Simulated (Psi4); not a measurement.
**Si5H12 (SMILES [SiH3][Si]([SiH3])([SiH3])[SiH3]): PBE/6-31G(d) (spherical functions)**

Aim: the vertical ionisation energy of Si5H12 at PBE/6-31G* (spherical functions), from 2 runs. 

The calculation is run with Psi4 1.11.

3 further runs of the same task are left out: 3 set aside as unsound or not needed.

## 1. The structure to begin with

The species is Si5H12 (17 atoms), meant as a singlet with charge 0. SMILES: `[SiH3][Si]([SiH3])([SiH3])[SiH3]`. Geometry: relaxed at PBE0-D4/def2-TZVP.

Bond lengths: Si1–Si2 2.336 Å, Si2–Si3 2.336 Å, Si2–Si4 2.336 Å, Si2–Si5 2.336 Å, Si1–H6 1.488 Å, Si1–H7 1.488 Å, Si1–H8 1.488 Å, Si3–H9 1.488 Å, Si3–H10 1.488 Å, Si3–H11 1.488 Å, Si4–H12 1.488 Å, Si4–H13 1.488 Å, Si4–H14 1.488 Å, Si5–H15 1.488 Å, Si5–H16 1.488 Å, Si5–H17 1.488 Å. Some angles: Si1–Si2–Si3 109.4°, Si1–Si2–Si4 109.5°, Si1–Si2–Si5 109.5°, Si3–Si2–Si4 109.5°, Si3–Si2–Si5 109.4°, Si4–Si2–Si5 109.6°, Si2–Si1–H6 110.2°, Si2–Si1–H7 110.2°, Si2–Si1–H8 110.3°, Si2–Si3–H9 110.2°.

## 2. Energy and gradient at PBE/6-31G(d) (spherical functions)

File calc.py:

```python
import psi4

psi4.set_memory('1600 MB')
psi4.set_num_threads(1)
psi4.set_output_file('output.dat', False)

geom = psi4.geometry("""
0 1
Si
Si 1 2.335775
Si 2 2.335625 1 109.42876
Si 2 2.335747 3 109.47417 1 119.99296
Si 2 2.335879 3 109.42884 1 -119.93294
H 1 1.487909 2 110.21977 3 -60.25041
H 1 1.487957 6 108.68535 2 -120.91383
H 1 1.487905 6 108.69026 7 -118.12726
H 3 1.48786 2 110.24494 4 -60.15717
H 3 1.487908 9 108.69502 2 120.89625
H 3 1.487824 9 108.69766 10 118.1465
H 4 1.487815 2 110.26631 3 59.23622
H 4 1.488015 12 108.67932 2 120.9494
H 4 1.487862 12 108.69894 13 118.13449
H 5 1.487809 2 110.24493 3 -179.51956
H 5 1.487914 15 108.69293 2 -120.96878
H 5 1.48795 15 108.68846 16 -118.11915
symmetry c1
""")

options = {'basis': '6-31G*', 'puream': True, 'e_convergence': 1e-09, 'd_convergence': 1e-08, 'scf_type': 'pk', 'dft_radial_points': 99, 'dft_spherical_points': 590}
psi4.set_options(options)

E, wfn = psi4.gradient('pbe', molecule=geom, return_wfn=True)
psi4.oeprop(wfn, 'QUADRUPOLE', 'MAYER_INDICES', 'WIBERG_LOWDIN_INDICES', title='PBE')
print('gradient / Eh bohr^-1')
print(E.np.round(6))
print(f'energy = {wfn.energy():.10f} Eh')
for k, v in sorted(psi4.core.scalar_variables().items()):
    print(f'{k:45s} {v:18.10f}')
```

Command:

```sh
$ python calc.py
```

output.dat:

```text
[...]
  Running in c1 symmetry.
[...]
  Nuclear repulsion =  497.685284051242547
[...]
  Multiplicity = 1
[...]
  Nalpha       = 41
  Nbeta        = 41
[...]
    Number of basis functions: 114
[...]
   @RKS iter   1: -1453.60181047656533   -4.61063e-01   3.83050e-03 ADIIS/DIIS
[...]
   @RKS iter   9: -1453.78904443004558   -2.68756e-10   9.56405e-09 DIIS
[...]
    Orbital Energies [Eh]
    ---------------------
    Doubly Occupied:
       1A    -65.399857     2A    -65.399851     3A    -65.399839
       4A    -65.399809     5A    -65.397119     6A     -5.051682
       7A     -5.051674     8A     -5.051656     9A     -5.051619
      10A     -5.046865    11A     -3.462286    12A     -3.462282
      13A     -3.462269    14A     -3.462245    15A     -3.461774
      16A     -3.461773    17A     -3.461769    18A     -3.461768
      19A     -3.461757    20A     -3.461757    21A     -3.461733
      22A     -3.461732    23A     -3.457263    24A     -3.457262
      25A     -3.457262    26A     -0.538996    27A     -0.486401
      28A     -0.486363    29A     -0.486354    30A     -0.399285
      31A     -0.326382    32A     -0.326358    33A     -0.326351
      34A     -0.316386    35A     -0.316363    36A     -0.308655
[...]
  @RKS Final Energy: -1453.78904443004558
   => Energetics <=
    Nuclear Repulsion Energy =            497.6852840512425473
    One-Electron Energy =               -3006.5139914796773155
    Two-Electron Energy =                1163.2654275706634053
    DFT Exchange-Correlation Energy =    -108.2257645722740307
    Empirical Dispersion Energy =           0.0000000000000000
    VV10 Nonlocal Energy =                  0.0000000000000000
    Total Energy =                      -1453.7890444300455783
[...]
  -Total Gradient:
     Atom            X                  Y                   Z
    ------   -----------------  -----------------  -----------------
       1        0.000016563937     0.000005230007    -0.002309592355
       2       -0.000003458005    -0.000001007276    -0.000010437551
       3       -0.000034248073    -0.002183737560     0.000790632196
       4       -0.001882073126     0.001097762096     0.000814064154
       5        0.001906229893     0.001114912267     0.000763234907
       6       -0.003890373724     0.002220086880     0.002239483637
       7        0.003859054065     0.002245369313     0.002228852266
       8        0.000016009584    -0.004483176757     0.002239663014
       9       -0.000010252039     0.000623625519    -0.004982821172
      10       -0.003872468663     0.002880173108     0.001368457281
      11        0.003907386875     0.002874054987     0.001365348713
      12        0.000555940815    -0.000264993764    -0.005001091647
[...]
 Multipole Moments:
 ------------------------------------------------------------------------------------
     Multipole            Electronic (a.u.)      Nuclear  (a.u.)        Total (a.u.)
 ------------------------------------------------------------------------------------
 L = 1.  Multiply by 2.5417464519 to convert [e a0] to [Debye]
 Dipole X            :         -0.0037738            0.0032915           -0.0004823
 Dipole Y            :          0.0054025           -0.0047055            0.0006969
 Dipole Z            :          0.0037927           -0.0032082            0.0005845
 Magnitude           :                                                    0.0010296
 L = 2.  Multiply by 1.3450342976 to convert [e a0^2] to [Debye ang]
 Quadrupole XX       :       -563.8960944          508.0810475          -55.8150469
 Quadrupole XY       :          0.1404844           -0.1391167            0.0013677
[...]
```

Standard output:

```text
gradient / Eh bohr^-1
[[ 1.700e-05  5.000e-06 -2.310e-03]
 [-3.000e-06 -1.000e-06 -1.000e-05]
 [-3.400e-05 -2.184e-03  7.910e-04]
 [-1.882e-03  1.098e-03  8.140e-04]
 [ 1.906e-03  1.115e-03  7.630e-04]
 [-3.890e-03  2.220e-03  2.239e-03]
 [ 3.859e-03  2.245e-03  2.229e-03]
 [ 1.600e-05 -4.483e-03  2.240e-03]
 [-1.000e-05  6.240e-04 -4.983e-03]
 [-3.872e-03  2.880e-03  1.368e-03]
 [ 3.907e-03  2.874e-03  1.365e-03]
 [ 5.560e-04 -2.650e-04 -5.001e-03]
 [ 4.374e-03  1.888e-03  1.405e-03]
 [ 5.230e-04 -4.823e-03  1.314e-03]
 [-5.260e-04 -4.832e-03  1.342e-03]
 [-5.460e-04 -2.780e-04 -4.968e-03]
 [-4.393e-03  1.915e-03  1.401e-03]]
energy = -1453.7890444300 Eh
CURRENT ENERGY                                  -1453.7890444300
CURRENT REFERENCE ENERGY                        -1453.7890444300
DD SOLVATION ENERGY                                 0.0000000000
DFT FUNCTIONAL TOTAL ENERGY                     -1453.7890444300
DFT TOTAL ENERGY                                -1453.7890444300
DFT VV10 ENERGY                                     0.0000000000
DFT XC ENERGY                                    -108.2257645723
GRID ELECTRONS ALPHA                               41.0000009712
GRID ELECTRONS BETA                                41.0000009712
GRID ELECTRONS TOTAL                               82.0000019423
NUCLEAR REPULSION ENERGY                          497.6852840512
ONE-ELECTRON ENERGY                             -3006.5139914797
PCM POLARIZATION ENERGY                             0.0000000000
PE ENERGY                                           0.0000000000
SCF ITERATION ENERGY                            -1453.7890444300
SCF ITERATIONS                                      9.0000000000
SCF TOTAL ENERGY                                -1453.7890444300
TWO-ELECTRON ENERGY                              1163.2654275707
XC GRID RADIAL POINTS                              99.0000000000
XC GRID SPHERICAL POINTS                          590.0000000000
XC GRID TOTAL POINTS                           928651.0000000000
```

It took 50 s on 1 thread of Intel Xeon 6975P-C (Granite Rapids), shared host; peak memory 0.72 GiB.

## 3. The doublet cation: a single-point energy at UPBE/6-31G(d) (spherical functions)

File h12si5.json:

```json
{
  "schema_name": "qcschema_input",
  "schema_version": 1,
  "molecule": {
    "schema_name": "qcschema_molecule",
    "schema_version": 2,
    "symbols": ["Si", "Si", "Si", "Si", "Si", "H", "H", "H", "H", "H", "H", "H", "H", "H", "H", "H", "H"],
    "geometry": [-0.70505682, 2.2045545, -3.75318506, -0.00359048, -0.0020787, 0.00472432, 4.18668823, 0.55520154, 1.27424233, -0.78631504, -4.29761515, -0.64212894, -2.70438706, 1.53596939, 3.13921304, -0.22525535, 4.94881478, -3.37278319, 1.01175937, 1.26101424, -5.77027872, -3.36409045, 1.86383688, -4.60129414, 4.66970223, -0.83223539, 3.67154889, 4.72110278, 3.284344, 1.68903721, 5.93884229, -0.41649564, -0.6982538, -0.31350556, -5.74079899, 1.72399714, 0.89591916, -5.30030383, -2.65997849, -3.45952162, -4.69162305, -1.41937329, -5.3860974, 1.17767732, 2.37444088, -2.26691546, 0.1704533, 5.55787351, -2.24556155, 4.27833995, 3.55778737],
    "molecular_charge": 1,
    "molecular_multiplicity": 2,
    "fix_symmetry": "c1",
    "fix_com": true,
    "fix_orientation": true
  },
  "driver": "energy",
  "model": {
    "method": "pbe",
    "basis": "6-31G*"
  },
  "keywords": {
    "reference": "uks",
    "puream": true,
    "e_convergence": 1e-09,
    "d_convergence": 1e-08,
    "scf_type": "pk",
    "dft_radial_points": 99,
    "dft_spherical_points": 590,
    "maxiter": 100,
    "scf_properties": ["MULLIKEN_CHARGES", "WIBERG_LOWDIN_INDICES", "DIPOLE"]
  }
}
```

Command:

```sh
$ psi4 --qcschema h12si5.json -n 1 --memory 1600MB
```

stdout, shortened:

```text
[...]
  Running in c1 symmetry.
[...]
  Nuclear repulsion =  497.685304298915355
[...]
  Multiplicity = 2
[...]
  Nalpha       = 41
  Nbeta        = 40
[...]
    Number of basis functions: 114
[...]
   @UKS iter   1: -1453.34856669442024   -2.07818e-01   2.85945e-03 DIIS/ADIIS
[...]
   @UKS iter  26: -1453.45089401101018   -5.00222e-12   2.30384e-09 DIIS
[...]
   @S^2 Observed:                7.517844029E-01
[...]
  @UKS Final Energy: -1453.45089401101018
   => Energetics <=
    Nuclear Repulsion Energy =            497.6853042989153550
    One-Electron Energy =               -2992.2767642169383180
    Two-Electron Energy =                1149.0669684077215607
    DFT Exchange-Correlation Energy =    -107.9264025007090027
    Empirical Dispersion Energy =           0.0000000000000000
    VV10 Nonlocal Energy =                  0.0000000000000000
    Total Energy =                      -1453.4508940110101776
[...]
 Multipole Moments:
 ------------------------------------------------------------------------------------
     Multipole            Electronic (a.u.)      Nuclear  (a.u.)        Total (a.u.)
 ------------------------------------------------------------------------------------
 L = 1.  Multiply by 2.5417464519 to convert [e a0] to [Debye]
 Dipole X            :          0.1976205           -0.2008779           -0.0032574
 Dipole Y            :          0.0511244           -0.0525343           -0.0014099
 Dipole Z            :         -0.3687560            0.3728430            0.0040870
 Magnitude           :                                                    0.0054132
[...]
  Mulliken Charges: (a.u.)
   Center  Symbol    Alpha    Beta     Spin     Total
       1    SI     6.93573  6.83840  0.09733  0.22586
       2    SI     7.34907  6.99668  0.35239 -0.34574
       3    SI     6.93589  6.83813  0.09775  0.22598
       4    SI     6.93564  6.83826  0.09738  0.22610
       5    SI     6.93575  6.83821  0.09754  0.22604
       6     H     0.49706  0.46388  0.03318  0.03907
       7     H     0.49729  0.46354  0.03374  0.03917
       8     H     0.48268  0.48515 -0.00247  0.03218
       9     H     0.48261  0.48514 -0.00253  0.03226
      10     H     0.49725  0.46366  0.03359  0.03910
      11     H     0.49710  0.46377  0.03333  0.03912
[...]
```

The result, in JSON:

```text
{
 "driver": "energy",
 "model": {
  "method": "pbe",
  "basis": "6-31G*"
 },
 "success": true,
 "return_result": -1453.4508940110102,
 "properties": {
  "calcinfo_nbasis": 114,
  "calcinfo_nmo": 114,
  "calcinfo_nalpha": 41,
  "calcinfo_nbeta": 40,
  "calcinfo_natom": 17,
  "nuclear_repulsion_energy": 497.68530429891536,
  "return_energy": -1453.4508940110102,
  "scf_one_electron_energy": -2992.2767642169383,
  "scf_two_electron_energy": 1149.0669684077216,
  "scf_xc_energy": -107.926402500709,
  "scf_dipole_moment": [-0.0032574016010762374, -0.0014099488190699727, 0.004087026326870635],
  "scf_total_energy": -1453.4508940110102,
  "scf_iterations": 26
 }
}
```

Wall time 1.8 min (1 thread of Intel Xeon 6975P-C (Granite Rapids), shared host); peak memory 0.72 GiB.

## 4. Outcome

At PBE/6-31G* (spherical functions):

| quantity | value |
| --- | --- |
| singlet Si5H12: total energy | -1453.78904 Eh |
| singlet Si5H12: dipole moment | 0.00 D |
| singlet Si5H12: HOMO energy | -6.88 eV |
| singlet Si5H12: LUMO energy | -0.74 eV |
| singlet Si5H12: HOMO–LUMO gap | 6.14 eV |
| singlet Si5H12: largest force on an atom | 0.259 eV/Å |
| doublet cation: total energy | -1453.45089 Eh |
| doublet cation: HOMO energy (highest over α and β) | -11.56 eV |
| doublet cation: LUMO energy (lowest over α and β) | -11.50 eV |
| doublet cation: ⟨S²⟩ | 0.752 |
| vertical ionisation energy (to the doublet cation) | 9.202 eV |

What this shows: The vertical ionisation energy comes to 9.20 eV (212 kcal/mol). The largest force (singlet Si5H12) is 0.26 eV/Å: the shape isn't a stationary point for this species at this level. The negative HOMO energy of the first species, 6.88 eV, lies 2.32 eV below that difference.
